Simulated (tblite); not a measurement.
**GFN2-xTB run of SnNH2F2 (SMILES [NH2][Sn]([F])[F])**

Aim: energy and gradient of SnNH2F2. Input form: a Python script.

Program for the calculation: tblite 0.8.0.

15 further runs of the same task are left out: 15 set aside as unsound or not needed.

**1. The system as given**

SnNH2F2 has 6 atoms, charge 0, and is taken as a doublet. SMILES: `[NH2][Sn]([F])[F]`. The shape comes from GFN2-xTB, which is rough for such elements, and wasn't checked as a minimum. This is one conformer, not always the lowest.

Bond lengths: N1–Sn2 2.226 Å, Sn2–F3 2.131 Å, Sn2–F4 2.131 Å, N1–H5 1.017 Å, N1–H6 1.017 Å. Angles: N1–Sn2–F3 103.5°, N1–Sn2–F4 103.7°, F3–Sn2–F4 113.0°, Sn2–N1–H5 114.9°, Sn2–N1–H6 115.0°, H5–N1–H6 107.4°.

**2. Energy and gradient at GFN2-xTB**

The input, script.py:

```python
import json
import numpy as np
from tblite.interface import Calculator
from tblite.interface import symbols_to_numbers

geometry = """
N     -0.211730     1.096820    -0.300210
Sn    -0.171400    -0.993110     0.464930
F      1.589390    -1.049950     1.663810
F     -0.015310    -2.173410    -1.302510
H     -0.220340     1.815690     0.419470
H     -0.970600     1.303960    -0.945480
"""
lines = [l.split() for l in geometry.strip().splitlines()]
symbols = [l[0] for l in lines]
numbers = np.array(symbols_to_numbers(symbols))
positions = np.array([l[1:4] for l in lines], float) / 0.5291772

tb = Calculator("GFN2-xTB", numbers, positions, charge=0, uhf=1)
tb.set("accuracy", 0.1)
sp = tb.singlepoint()

print(f"Energy: {sp.get('energy') * 27.211386:.8f} eV")
eps = np.atleast_2d(sp.get("orbital-energies")) * 27.211386
occ = np.atleast_2d(sp.get("orbital-occupations"))
filled = occ.sum(axis=0) if eps.shape[0] == 1 else occ[0]
homo = np.nonzero(filled > 0.5)[0].max()
print("  MO   occupation   energy/eV")
for i in range(max(0, homo - 4), min(eps.shape[1], homo + 5)):
    print(f"{i + 1:4d} {filled[i]:10.4f} {eps[0, i]:12.4f}")
mu = sp.get("dipole") * 2.541746
print(f"|mu|: {np.linalg.norm(mu):.4f} D, components " + " ".join(f"{c:.4f}" for c in mu))
q = sp.get("charges")
g = sp.get("gradient")
print("atom     charge      dE/dx        dE/dy        dE/dz   (Eh/bohr)")
for i, s in enumerate(symbols):
    print(f"{s:<2}{i + 1:<3} {q[i]:9.4f} {g[i, 0]:12.7f} {g[i, 1]:12.7f} {g[i, 2]:12.7f}")
print(f"gradient norm {np.linalg.norm(g):.6f} Eh/bohr")
out = {k: np.asarray(sp.get(k)).tolist() for k in ("energy", "gradient", "charges", "dipole", "orbital-energies", "orbital-occupations")}
out.update(symbols=symbols, positions=(positions * 0.529177210903).tolist())
json.dump(out, open("results.json", "w"))
```

Launch:

```console
python script.py
```

The program printed:

```text
------------------------------------------------------------
  cycle        total energy    energy error   density error
------------------------------------------------------------
      1     -15.27878140043  -1.5315404E+01   2.8354825E-01
      2     -15.24745476477   3.1326636E-02   5.1054531E-01
      3     -15.49416097206  -2.4670621E-01   3.6999808E-01
      4     -14.75809995416   7.3606102E-01   4.5557033E-01
      5     -15.45479980049  -6.9669985E-01   1.9697787E-01
      6     -15.55443942858  -9.9639628E-02   4.9818247E-02
      7     -15.55171384353   2.7255851E-03   5.1631512E-02
      8     -15.55003531766   1.6785259E-03   3.6837127E-02
      9     -15.55386637259  -3.8310549E-03   2.0597840E-02
     10     -15.55451958220  -6.5320961E-04   1.5514586E-02
     11     -15.55489478862  -3.7520642E-04   1.2122244E-02
     12     -15.55543773650  -5.4294788E-04   6.1626795E-03
     13     -15.55568893692  -2.5120042E-04   3.2158765E-03
     14     -15.55580987741  -1.2094049E-04   8.8586727E-04
     15     -15.55581393613  -4.0587217E-06   6.8594779E-04
     16     -15.55581463001  -6.9387582E-07   2.4900302E-04
     17     -15.55581475802  -1.2801347E-07   2.5015411E-05
     18     -15.55581475744   5.8111738E-10   1.7084228E-05
     19     -15.55581475912  -1.6810535E-09   3.0803823E-06
     20     -15.55581475916  -3.4740211E-11   1.0695819E-06
------------------------------------------------------------

 total:                                   0.005 sec
Energy: -423.29527996 eV
  MO   occupation   energy/eV
   9     2.0000     -12.7606
  10     2.0000     -12.7143
  11     2.0000     -12.6470
  12     2.0000     -12.3257
  13     1.0000     -11.6503
  14     0.0000      -5.1176
  15     0.0000      -4.9314
  16     0.0000      -4.8734
  17     0.0000      -3.4838
|mu|: 6.5160 D, components -5.5002 2.9524 1.8684
atom     charge      dE/dx        dE/dy        dE/dz   (Eh/bohr)
N 1     -0.3657    0.0001431    0.0000230    0.0000534
Sn2      0.6100    0.0000631   -0.0001250   -0.0000046
F 3     -0.3148   -0.0000463    0.0000376   -0.0000057
F 4     -0.3145   -0.0000351    0.0000519    0.0000345
H 5      0.1926   -0.0000135   -0.0000187   -0.0000006
H 6      0.1924   -0.0001114    0.0000312   -0.0000770
gradient norm 0.000268 Eh/bohr
```

Run time: 0.19 s. Hardware: 1 thread of Intel Xeon at 2.70GHz, shared host.

**3. Outcome**

Level: GFN2-xTB.

```
                             quantity         value
                         total energy  -15.55581 Eh
                        dipole moment        6.52 D
HOMO energy (as the program lists it)     -11.65 eV
LUMO energy (as the program lists it)      -5.12 eV
             largest force on an atom    0.008 eV/Å
```

Mulliken charges run from -0.37 on N1 to +0.61 on Sn2.
